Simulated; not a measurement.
# Ti4Pb: from a guess to a relaxed structure, part 3 of 3

Where does this trial cell of Ti4Pb go when cell and atoms are let free?

DFT PBE, scalar-relativistic, plane waves, PAW. The steps go on from the part before.

## Step 4: Spin check on a coarse mesh

input.yaml

```yaml
crystal:
  lattice:
    - [4.6889431231, 0.0, 0.0]
    - [0.0, 4.6889431231, 0.0]
    - [0.0, 0.0, 4.6889431231]
  atoms:
    - { symbol: Ti, position: [0.5, 0.5, 0.5], spin: 1.0 }
    - { symbol: Ti, position: [0.0, 0.5, 0.5], spin: 1.0 }
    - { symbol: Ti, position: [0.5, 0.0, 0.5], spin: 1.0 }
    - { symbol: Ti, position: [0.5, 0.5, 0.0], spin: 1.0 }
    - { symbol: Pb, position: [0.0, 0.0, 0.0] }
basis:
  ecutwfc: 420
kpoints:
  mp_grid: { grid: [4, 4, 4] }
hamiltonian:
  xc: pbe
scf:
  occupations: { method: gaussian, width: 0.1 }
  lower_state_search: "off"
output:
  forces: true
  stress: true
  eigenvalues: true
  populations: true
magnetization:
  spin_polarized: true
```

Started as:

```console
> dft run input.yaml --threads 1 --pin off --max-ram 2560MiB --backend cpu --events-out ev --progress --plain --runs-dir out
```

Log (excerpt; [...] marks lines left out):

```text
[...]
SCF converged after 26 iterations
Magnetization: 0.0001 μB (31.0000 up, 31.0000 down)
Absolute magnetization: 0.0001 μB (∫|ρ↑−ρ↓|, with the PAW one-centre terms)
Spin contamination: 0.0000 ħ² per cell (⟨S²⟩ above its minimum at these occupations)
[...]
        0.000000       0.035724       0.000000
        0.000000       0.000000       0.035724
  P = ⅓ Tr σ = 0.0357 GPa (0.357 kbar)
--- Band table (eV; the first three rows and the last of 20) ---
[...]
--- Löwdin populations: 5 sites ---
  site symbol       q [e]    m [muB]
     0     Ti     12.0909     0.0000
     1     Ti     11.5985     0.0000
     2     Ti     11.5985     0.0000
     3     Ti     11.5985     0.0000
     4     Pb     14.7404    -0.0000
  spilling = 0.006022 (of n_electrons = 62.000000)
```

It took 14 s on 1 thread of Arm Neoverse V2, shared host; peak memory 0.4 GiB.

By site:

| atom | Löwdin electrons |
| --- | --- |
| Ti1 | 12.09 |
| Ti2 | 11.60 |
| Ti3 | 11.60 |
| Ti4 | 11.60 |
| Pb5 | 14.74 |

The Löwdin counts miss 0.37 of the 62 electrons, which the atomic orbitals do not span, so they are no charges.

The same cell is solved with trial moments on Ti. The largest site moment that stays is 0.00 μB and the cell's total 0.00 μB. The workflow keeps spin only above 0.25 μB on a site, so the next run goes without spin.

## Step 5: Final relaxation

The end of the coarse run is made exact in the group found at a tolerance of 0.06 Å and reduced to its primitive cell.

input.yaml

```yaml
crystal:
  lattice:
    - [4.6889431231, 0.0, 0.0]
    - [0.0, 4.6889431231, 0.0]
    - [0.0, 0.0, 4.6889431231]
  atoms:
    - { symbol: Ti, position: [0.5, 0.5, 0.5] }
    - { symbol: Ti, position: [0.0, 0.5, 0.5] }
    - { symbol: Ti, position: [0.5, 0.0, 0.5] }
    - { symbol: Ti, position: [0.5, 0.5, 0.0] }
    - { symbol: Pb, position: [0.0, 0.0, 0.0] }
basis:
  ecutwfc: 420
kpoints:
  mp_grid: { grid: [8, 8, 8] }
hamiltonian:
  xc: pbe
scf:
  occupations: { method: gaussian, width: 0.1 }
output:
  forces: true
  stress: true
  eigenvalues: true
  write_density: true
  write_potential: true
  elf: true
  volumetric_format: npy
relax:
  adjacent_minimum: "off"
  f_tol: 0.01
  max_steps: 80
  cell: { stress_tol: 0.05 }
```

Started as:

```console
> dft run input.yaml --threads 1 --pin off --max-ram 2560MiB --backend cpu --events-out ev --progress --plain --runs-dir out
```

Log:

```text
Warning: RAYON_NUM_THREADS=1 ignored (pool sized by the plan → 1); use --threads N
[... 9 set-up lines as earlier in the session ...]
Crystal: 5 atoms, lattice volume = 103.092 Å³
Basis set: ecut = 420 eV, 2007 PW (Γ), exchange–correlation on 64×64×64 points (8 copies of the dense FFT grid, shifted against one another)
Bands: 38, of which v1, the nominal top of the filled ones, is band 31 counted from 1 (30 counted from 0)
[... 1 set-up line as earlier in the session ...]
Space group: Pm-3m (ITA 221), of the structure as read, at distance tolerance 4.7e-5 Å
k-points: 35 of 512
[... 8 set-up lines as earlier in the session ...]
SCF iter   1: F=—  HF=-21901.452460 eV  |F-HF|=—  |Δ(HF+E_count)|=         —  Δρ=6.26e-3  dr2=3.28e-2  ethr=1.77e-3  ⟨swp⟩=6.0  Hψ=5851  notcnv=0
preconditioner: auto → Kerker (q_TF=auto, 2.507 Å⁻¹)  [metal: Δε(μ)=0.013 eV  Ē_g=7.990 eV  σ=0.100 eV  W_gap=0.07  n_scr=26 (ndim 8)  ℏωp=20.0 eV  f_vac=0.000  D(μ)=11.47/eV (n_scr^D=170)]
SCF iter   2: F=—  HF=-21901.450785 eV  |F-HF|=—  |Δ(HF+E_count)|=   1.67e-3  Δρ=3.32e-3  dr2=6.06e-3  ethr=5.30e-5  ⟨swp⟩=1.7  Hψ=1727  notcnv=0  defer=5
SCF iter   3: F=—  HF=-21901.450852 eV  |F-HF|=—  |Δ(HF+E_count)|=   6.75e-5  Δρ=8.86e-4  dr2=8.59e-4  ethr=9.77e-6  ⟨swp⟩=2.4  Hψ=1879  notcnv=0  defer=5
SCF iter   4: F=—  HF=-21901.450878 eV  |F-HF|=—  |Δ(HF+E_count)|=   2.51e-5  Δρ=2.28e-4  dr2=6.17e-5  ethr=1.39e-6  ⟨swp⟩=2.0  Hψ=1527  notcnv=0  defer=5
SCF iter   5: F=—  HF=-21901.451018 eV  |F-HF|=—  |Δ(HF+E_count)|=   1.40e-4  Δρ=7.49e-5  dr2=7.21e-6  ethr=9.95e-8  ⟨swp⟩=2.0  Hψ=1524  notcnv=0  defer=5
SCF iter   6: F=—  HF=-21901.451018 eV  |F-HF|=—  |Δ(HF+E_count)|=   9.64e-8  Δρ=2.07e-5  dr2=7.45e-7  ethr=1.16e-8  ⟨swp⟩=2.0  Hψ=1537  notcnv=0  defer=5
SCF iter   7: F=—  HF=-21901.451018 eV  |F-HF|=—  |Δ(HF+E_count)|=   5.18e-8  Δρ=1.00e-5  dr2=1.46e-7  ethr=1.61e-10  ⟨swp⟩=13.4  Hψ=8933  notcnv=0
SCF iter   8: F=-21901.451018 eV  HF=-21901.451018 eV  |F-HF|=1.47e-9  |Δ(HF+E_count)|=   1.30e-8  Δρ=1.51e-6  dr2=2.54e-9  ethr=1.61e-10  ⟨swp⟩=8.6  Hψ=7782  notcnv=0
SCF 1 converged in 8 iterations: F = -21901.451018 eV  dr2 = 2.54e-9
relax step   1: F+E_penalty+E_count = -21901.45101754 eV  Δ(F+E_penalty+E_count) = +0.000e0 eV  max|allowed force component| = 3.871e-29 eV/Å  Δτ_max = 0.0000 Å  P = +0.774 GPa  Ω = 103.092 Å³  (8 SCF iters, dr2 threshold 1.00e-7 eV, accepted)
Crystal: 5 atoms, lattice volume = 103.966 Å³
[... 2 set-up lines as earlier in the session ...]
iter 1 solved again at ethr=2.30e-5 eV; its pass at ethr=3.10e-3 eV (dr2=1.43e-2 eV) is discarded
SCF iter   1: F=—  HF=-21901.455124 eV  |F-HF|=—  |Δ(HF+E_count)|=         —  Δρ=2.18e-3  dr2=1.35e-2  ethr=2.30e-5  ⟨swp⟩=1.0  Hψ=5757  notcnv=0
preconditioner: auto → Kerker (q_TF=auto, 2.503 Å⁻¹)  [metal: Δε(μ)=0.018 eV  Ē_g=7.983 eV  σ=0.100 eV  W_gap=0.10  n_scr=26 (ndim 8)  ℏωp=19.9 eV  f_vac=0.000  D(μ)=11.91/eV (n_scr^D=170)]
SCF iter   2: F=—  HF=-21901.453872 eV  |F-HF|=—  |Δ(HF+E_count)|=   1.25e-3  Δρ=7.12e-4  dr2=2.27e-3  ethr=2.18e-5  ⟨swp⟩=2.0  Hψ=1489  notcnv=0
SCF iter   3: F=—  HF=-21901.453490 eV  |F-HF|=—  |Δ(HF+E_count)|=   3.82e-4  Δρ=2.68e-4  dr2=2.67e-4  ethr=3.66e-6  ⟨swp⟩=2.0  Hψ=1584  notcnv=0
SCF iter   4: F=—  HF=-21901.453604 eV  |F-HF|=—  |Δ(HF+E_count)|=   1.14e-4  Δρ=7.91e-5  dr2=1.05e-5  ethr=4.31e-7  ⟨swp⟩=2.0  Hψ=1647  notcnv=0
SCF iter   5: F=—  HF=-21901.453603 eV  |F-HF|=—  |Δ(HF+E_count)|=   1.35e-6  Δρ=2.45e-5  dr2=6.11e-7  ethr=1.69e-8  ⟨swp⟩=2.0  Hψ=1684  notcnv=0
SCF iter   6: F=-21901.453603 eV  HF=-21901.453603 eV  |F-HF|=5.07e-9  |Δ(HF+E_count)|=   5.19e-8  Δρ=5.71e-6  dr2=3.86e-8  ethr=8.06e-10  ⟨swp⟩=11.2  Hψ=9042  notcnv=0
SCF 2 converged in 6 iterations: F = -21901.453603 eV  dr2 = 3.86e-8
relax step   2: F+E_penalty+E_count = -21901.45360253 eV  Δ(F+E_penalty+E_count) = -2.585e-3 eV  max|allowed force component| = 7.889e-30 eV/Å  Δτ_max = 0.0000 Å  P = +0.221 GPa  Ω = 103.966 Å³  energy of the carried Pulay correction = -1.215e-4 eV  (6 SCF iters, dr2 threshold 5.00e-7 eV, accepted)
Crystal: 5 atoms, lattice volume = 104.320 Å³
iter 1 solved again at ethr=3.72e-6 eV; its pass at ethr=3.10e-3 eV (dr2=2.30e-3 eV) is discarded
SCF iter   1: F=—  HF=-21901.453878 eV  |F-HF|=—  |Δ(HF+E_count)|=         —  Δρ=8.77e-4  dr2=2.19e-3  ethr=3.72e-6  ⟨swp⟩=1.1  Hψ=5600  notcnv=0
preconditioner: auto → Kerker (q_TF=auto, 2.502 Å⁻¹)  [metal: Δε(μ)=0.011 eV  Ē_g=7.960 eV  σ=0.100 eV  W_gap=0.06  n_scr=26 (ndim 8)  ℏωp=19.9 eV  f_vac=0.000  D(μ)=11.79/eV (n_scr^D=170)]
SCF iter   2: F=—  HF=-21901.453680 eV  |F-HF|=—  |Δ(HF+E_count)|=   1.98e-4  Δρ=2.84e-4  dr2=3.66e-4  ethr=3.54e-6  ⟨swp⟩=2.0  Hψ=1491  notcnv=0
SCF iter   3: F=—  HF=-21901.453619 eV  |F-HF|=—  |Δ(HF+E_count)|=   6.14e-5  Δρ=1.08e-4  dr2=4.37e-5  ethr=5.90e-7  ⟨swp⟩=2.0  Hψ=1583  notcnv=0
SCF iter   4: F=—  HF=-21901.453801 eV  |F-HF|=—  |Δ(HF+E_count)|=   1.82e-4  Δρ=3.16e-5  dr2=1.69e-6  ethr=7.05e-8  ⟨swp⟩=2.0  Hψ=1645  notcnv=0
iter 5 did not close the SCF: its close was put off for the readings that it lacked (scf_convergence_deferred on its scf_iter line)
SCF iter   5: F=-21901.453801 eV  HF=-21901.453801 eV  |F-HF|=5.11e-8  |Δ(HF+E_count)|=   2.13e-7  Δρ=9.79e-6  dr2=9.67e-8  ethr=2.72e-9  ⟨swp⟩=2.0  Hψ=1685  notcnv=0
SCF iter   6: F=-21901.453801 eV  HF=-21901.453801 eV  |F-HF|=7.89e-10  |Δ(HF+E_count)|=   7.29e-9  Δρ=2.34e-6  dr2=6.50e-9  ethr=1.56e-10  ⟨swp⟩=6.3  Hψ=8074  notcnv=0
SCF 3 converged in 6 iterations: F = -21901.453801 eV  dr2 = 6.50e-9
relax step   3: F+E_penalty+E_count = -21901.45380066 eV  Δ(F+E_penalty+E_count) = -1.981e-4 eV  max|allowed force component| = 1.220e-29 eV/Å  Δτ_max = 0.0000 Å  P = +0.003 GPa  Ω = 104.320 Å³  energy of the carried Pulay correction = -1.704e-4 eV  (6 SCF iters, dr2 threshold 1.22e-7 eV, accepted)
[... 1 set-up line as earlier in the session ...]
iter 1 solved again at ethr=1.74e-7 eV; its pass at ethr=3.10e-3 eV (dr2=1.08e-4 eV) is discarded
SCF iter   1: F=—  HF=-21901.453758 eV  |F-HF|=—  |Δ(HF+E_count)|=         —  Δρ=1.29e-5  dr2=3.39e-8  ethr=1.74e-7  ⟨swp⟩=3.5  Hψ=8941  notcnv=0
eigensolver tolerance schedule: the retry pair's looser diagonalisation over-reported the residual by 3182.02 of it (diagonalisation noise at 0.22 of the residual, at the tolerance the schedule requests for it); recorded, not acted on — ethr = c·dr2/N_el stays at c = 1.0e-1
preconditioner: auto → Kerker (q_TF=auto, 2.502 Å⁻¹)  [metal: Δε(μ)=0.012 eV  Ē_g=7.935 eV  σ=0.100 eV  W_gap=0.07  n_scr=26 (ndim 8)  ℏωp=19.9 eV  f_vac=0.000  D(μ)=11.71/eV (n_scr^D=170)]
SCF iter   2: F=—  HF=-21901.453946 eV  |F-HF|=—  |Δ(HF+E_count)|=   1.88e-4  Δρ=6.54e-6  dr2=7.89e-9  ethr=5.47e-11  ⟨swp⟩=3.0  Hψ=2692  notcnv=0
SCF iter   3: F=—  HF=-21901.453946 eV  |F-HF|=—  |Δ(HF+E_count)|=   3.59e-8  Δρ=1.62e-6  dr2=1.62e-9  ethr=1.27e-11  ⟨swp⟩=2.0  Hψ=1803  notcnv=0
SCF iter   4: F=—  HF=-21901.453946 eV  |F-HF|=—  |Δ(HF+E_count)|=   1.30e-9  Δρ=4.85e-7  dr2=2.91e-10  ethr=2.62e-12  ⟨swp⟩=2.0  Hψ=1637  notcnv=0
iter 5 did not close the SCF: its close was put off for the readings that it lacked (scf_convergence_deferred on its scf_iter line)
SCF iter   5: F=-21901.453946 eV  HF=-21901.453946 eV  |F-HF|=0.00e0  |Δ(HF+E_count)|=  1.82e-11  Δρ=1.47e-7  dr2=3.49e-11  ethr=1.00e-12  ⟨swp⟩=1.5  Hψ=1368  notcnv=0
SCF iter   6: F=-21901.453946 eV  HF=-21901.453946 eV  |F-HF|=0.00e0  |Δ(HF+E_count)|=  7.28e-12  Δρ=4.43e-8  dr2=2.52e-12  ethr=1.00e-12  ⟨swp⟩=5.8  Hψ=5933  notcnv=0
SCF 4 converged in 6 iterations: F = -21901.453946 eV  dr2 = 2.52e-12
relax step   4: F+E_penalty+E_count = -21901.45394596 eV  Δ(F+E_penalty+E_count) = -1.453e-4 eV  max|allowed force component| = 8.283e-30 eV/Å  Δτ_max = 0.0000 Å  P = +0.002 GPa  Ω = 104.320 Å³  stress off target by 2.38e-3 GPa  SCF on the basis re-selected at this cell (its energy is not comparable with the rows above)  (6 SCF iters)
basis re-selected at this cell: Δ(F+E_penalty+E_count) = -1.453e-4 eV, ΔP = -0.001 GPa vs the last step (what re-selecting the basis moved, of the pressure what is left beyond the Pulay correction that the steps carried, after the strain that the cell walked since its last selection, with what the two solves' SCF thresholds leave and, on support functions, any second-order correction that the steps lacked; it is no measure of the basis error at this ecutwfc). This SCF's stress stands 2.38e-3 GPa from its target on what of the cell is left free (relax.cell.stress_tol is 5.00e-2 GPa) and its largest allowed force component is 8.28e-30 eV/Å (relax.f_tol is 1.00e-2 eV/Å): within both
SCF converged after 6 iterations
Free energy (F): -21901.453946 eV
Harris-Foulkes:  -21901.453946 eV  (|F-HF|=0.00e0)
Internal energy: -21901.395410 eV  (E = F + TS)
E sigma→0 (E₀):  -21901.424678 eV
Entropy (-TS):   -0.058536 eV (-11.707 meV/atom)
Fermi energy:    11.873230 eV
--- Per-component energies (eV) ---
  E_band       = -714.508126
  E_kinetic    = 1390.565981
  E_local      = -4981.584133  (includes V_loc(G=0)·N_el)
  E_nonlocal   = 393.279312
  E_hartree    = 2069.252421
  E_xc         = -608.793464
  E_vxc        = -618.335854  (∫ρ·V_xc dr)
  E_paw        = -14607.341160  (= ΣΔE_a)
  E_vpaw       = -1036.938860  (= ΣTr[D̂ρ^β])
  E_aug_tail   = 0.000519  (compensation charges beyond the density's cutoff)
  E_ewald      = -5556.774886
  E_smearing   = -0.058536  (= −TS)
  E_closure    = 0.000000  (closes the sum)
  Σ components = -21901.453946   (vs F -21901.453946, Δ=0.00e0)
--- Forces (eV/Å), atoms counted from 1 ---
  atom   1  Ti    -0.00000000    -0.00000000    -0.00000000
  atom   2  Ti     0.00000000     0.00000000    -0.00000000
  atom   3  Ti    -0.00000000    -0.00000000     0.00000000
  atom   4  Ti     0.00000000     0.00000000     0.00000000
  atom   5  Pb     0.00000000    -0.00000000     0.00000000
  max |Σ_I F_I| component: 7.89e-30 eV/Å
--- Stress (GPa, compression-positive) ---
        0.002381      -0.000000      -0.000000
       -0.000000       0.002381       0.000000
        0.000000       0.000000       0.002381
  P = ⅓ Tr σ = 0.0024 GPa (0.024 kbar)
--- Band table (eV; the first three rows and the last of 35) ---
  k-point 0: bands = ["-45.0520", "-44.9586", "-44.9586", "-43.5032", "-21.7585", "-21.7585", "-21.7585", "-21.3328", "-21.3328", "-21.3328", "-21.3056", "-21.3056", "-21.3056", "-19.3983", "-19.3983", "-19.3983", "-4.6552", "-4.6552", "-4.6489", "-4.6489", "-4.6489", "2.7218", "9.2502", "9.5646", "9.5646", "9.5646", "10.2933", "10.2933", "11.1887", "11.1887", "11.2785", "11.2785", "11.2785", "13.0316", "13.0316", "13.0316", "13.1742", "14.1219"]
  k-point 1: bands = ["-45.0481", "-44.9596", "-44.9586", "-43.5072", "-21.7549", "-21.7549", "-21.7010", "-21.3337", "-21.3337", "-21.3330", "-21.3080", "-21.3080", "-21.3026", "-19.4711", "-19.3992", "-19.3992", "-4.6546", "-4.6523", "-4.6487", "-4.6487", "-4.6487", "2.7940", "9.0485", "9.5810", "9.5871", "9.5871", "10.2163", "10.3361", "10.8222", "11.2375", "11.2803", "11.2803", "11.8017", "12.9900", "13.1203", "13.1203", "13.3789", "14.0362"]
  k-point 2: bands = ["-45.0381", "-44.9625", "-44.9586", "-43.5169", "-21.7461", "-21.7461", "-21.5521", "-21.3366", "-21.3366", "-21.3336", "-21.3131", "-21.3131", "-21.2863", "-19.6657", "-19.4013", "-19.4013", "-4.6533", "-4.6484", "-4.6483", "-4.6483", "-4.6455", "2.9862", "8.3296", "9.6219", "9.6289", "9.6289", "10.3574", "10.4317", "10.9622", "11.3655", "11.3655", "11.3966", "12.2080", "12.8892", "13.0990", "13.0990", "13.4493", "13.7808"]
  k-point 34: bands = ["-44.9685", "-44.9685", "-44.9685", "-43.5895", "-21.3983", "-21.3983", "-21.3983", "-21.2908", "-21.2908", "-21.2908", "-21.1975", "-21.1051", "-21.1051", "-20.0605", "-20.0605", "-20.0605", "-4.6577", "-4.6577", "-4.6577", "-4.6265", "-4.6265", "3.8208", "9.4255", "9.4255", "9.4255", "10.1884", "10.1884", "10.1884", "12.1360", "12.2779", "12.2779", "12.2779", "13.1266", "13.1266", "13.1266", "13.1328", "13.4109", "13.4109"]
--- Relaxed structure (3 steps of the walk, 3 accepted, 1 SCFs on fresh bases) ---
  F+E_penalty+E_count = -21901.45394596 eV   max|allowed force component| = 8.283e-30 eV/Å   (the final SCF, on the basis selected at the relaxed cell)
  cell:  # Å, volume = 104.3202 Å³
    - [4.707490983840711, -2.7277738242281454e-34, 8.024708101613482e-35]
    - [-1.598672317118311e-35, 4.707490983840711, 0.0]
    - [-4.81482486096809e-35, 0.0, 4.707490983840711]
  atoms:
    - { symbol: Ti, position: [0.5, 0.5, 0.5] }
    - { symbol: Ti, position: [5.348158886509099e-39, 0.5, 0.5] }
    - { symbol: Ti, position: [0.5, 1.4707436933231872e-38, 0.5] }
    - { symbol: Ti, position: [0.5, 0.5, 2.40667149749666e-38] }
    - { symbol: Pb, position: [-2.1392635437076646e-38, 3.4763032748294926e-38, 1.0696317766479114e-38] }
```

Wall time 33 s (1 thread of Arm Neoverse V2, shared host); peak memory 0.43 GiB.

Step by step:

| step | E - E(step 1) (eV/cell) | largest force component (eV/Å) | pressure (GPa) | volume (Å³) |
| --- | --- | --- | --- | --- |
| 1 | 0.0000 | 0.0000 | 0.77 | 103.09 |
| 2 | -0.0026 | 0.0000 | 0.22 | 103.97 |
| 3 | -0.0028 | 0.0000 | 0.00 | 104.32 |
| 4 | -0.0029 | 0.0000 | 0.00 | 104.32 |

Step 1 is the start. Step 4 repeats the geometry before it on a plane-wave basis chosen anew for that cell, so its energy need not be comparable with the rows above.

|  | before | after | change |
| --- | --- | --- | --- |
| a (Å) | 4.689 | 4.707 | +0.4 % |
| b (Å) | 4.689 | 4.707 | +0.4 % |
| c (Å) | 4.689 | 4.707 | +0.4 % |
| volume (Å³/atom) | 20.62 | 20.86 | +1.2 % |
| shortest distance (Å) | 2.344 | 2.354 | +0.4 % |
| space group (0.01 Å) | Pm-3m | Pm-3m | same |

Forces and stress were held to the start's 48 operations: a distortion of lower symmetry was not tested.

Density in a lattice plane of the grid's cell (edges 4.71 and 4.71 Å, at 0.000 of the third edge), which holds Ti and Pb.

Ten even steps from ' ' (0.07 e/Å³) to '@' (10.48 e/Å³):
```
%%##==::..                              ..::==##
====::..                                  ..::==
::....                                      ....
                                                
                                                
                                                
                      ..::..                    
                  ..--==++==--..                
                  ::++%%%%%%++::                
                ..--##@@@@@@##--..              
                  ::++%%%%%%++::                
                  ..--==++==--..                
                      ..::..                    
                                                
                                                
                                                
::....                                      ....
====::..                                  ..::==
%%##==::..                              ..::==##
@@%%++--..                              ..--++%%
```
Columns run along the first of these edges and rows up along the second, over one cell in 24 and 20 even steps from the bottom left corner. Atoms in the plane (fractional): Ti at (0.50, 0.50), Pb at (1.00, 0.00).

ELF in the same plane.

Ten even steps from ' ' (0.00) to '@' (0.69):
```
    ..--++++==++====----------====++==++++--..  
....--==++++++++====----------====++++++++==--..
====++++++++++++==----::::::----==++++++++++++==
++++++++++++++==--::..........::--==++++++++++++
======++++++==--....          ....--==++++++====
++++++++++==::..    ..::--::..    ..::==++++++++
==========::..  ..--++##%%##++--..  ..::========
======----....  --##%%%%%%%%%%##--  ....----====
--------::..  ..++@@%%==::==%%@@++..  ..::------
--------::..  ::##@@##..  ..##@@##::  ..::------
--------::..  ..++@@%%==::==%%@@++..  ..::------
======----....  --##%%%%%%%%%%##--  ....----====
==========::..  ..--++##%%##++--..  ..::========
++++++++++==::..    ..::--::..    ..::==++++++++
======++++++==--....          ....--==++++++====
++++++++++++++==--::..........::--==++++++++++++
====++++++++++++==----::::::----==++++++++++++==
....--==++++++++====----------====++++++++==--..
    ..--++++==++====----------====++==++++--..  
      ::++++==++====----------====++==++++::    
```
Columns run along the first of these edges and rows up along the second, over one cell in 24 and 20 even steps from the bottom left corner. Atoms in the plane (fractional): Ti at (0.50, 0.50), Pb at (1.00, 0.00).

Both are smooth fields of the valence electrons: close to the nuclei they are not physical.

Maxima of ELF outside the ion cores: 0.55 between the atoms, 1.7 Å from Ti.

## Step 6: What came out

The summary covers parts 1 to 3. Changes of volume or cell count from the first structure of part 1.

| quantity | value |
| --- | --- |
| symmetry at the end (tolerance 0.05 Å) | space group Pm-3m (No. 221) |
| conventional cell | a = 4.707 Å, b = 4.707 Å, c = 4.707 Å, α = 90.00°, β = 90.00°, γ = 90.00° |
| volume | 20.86 Å³/atom |
| energy over the elements | +0.73 eV/atom |
| gap on the mesh | none (metal) |

What this shows: The space group Pm-3m (No. 221) is kept, and the volume per atom grows by 26.9 % from the first guess. The formation energy is positive, so the separate elements lie lower. No finished test with a distortion of lower symmetry is shown, so the end may be a saddle point. The runs treat Pb without spin-orbit coupling. Other magnetic orders were not searched.
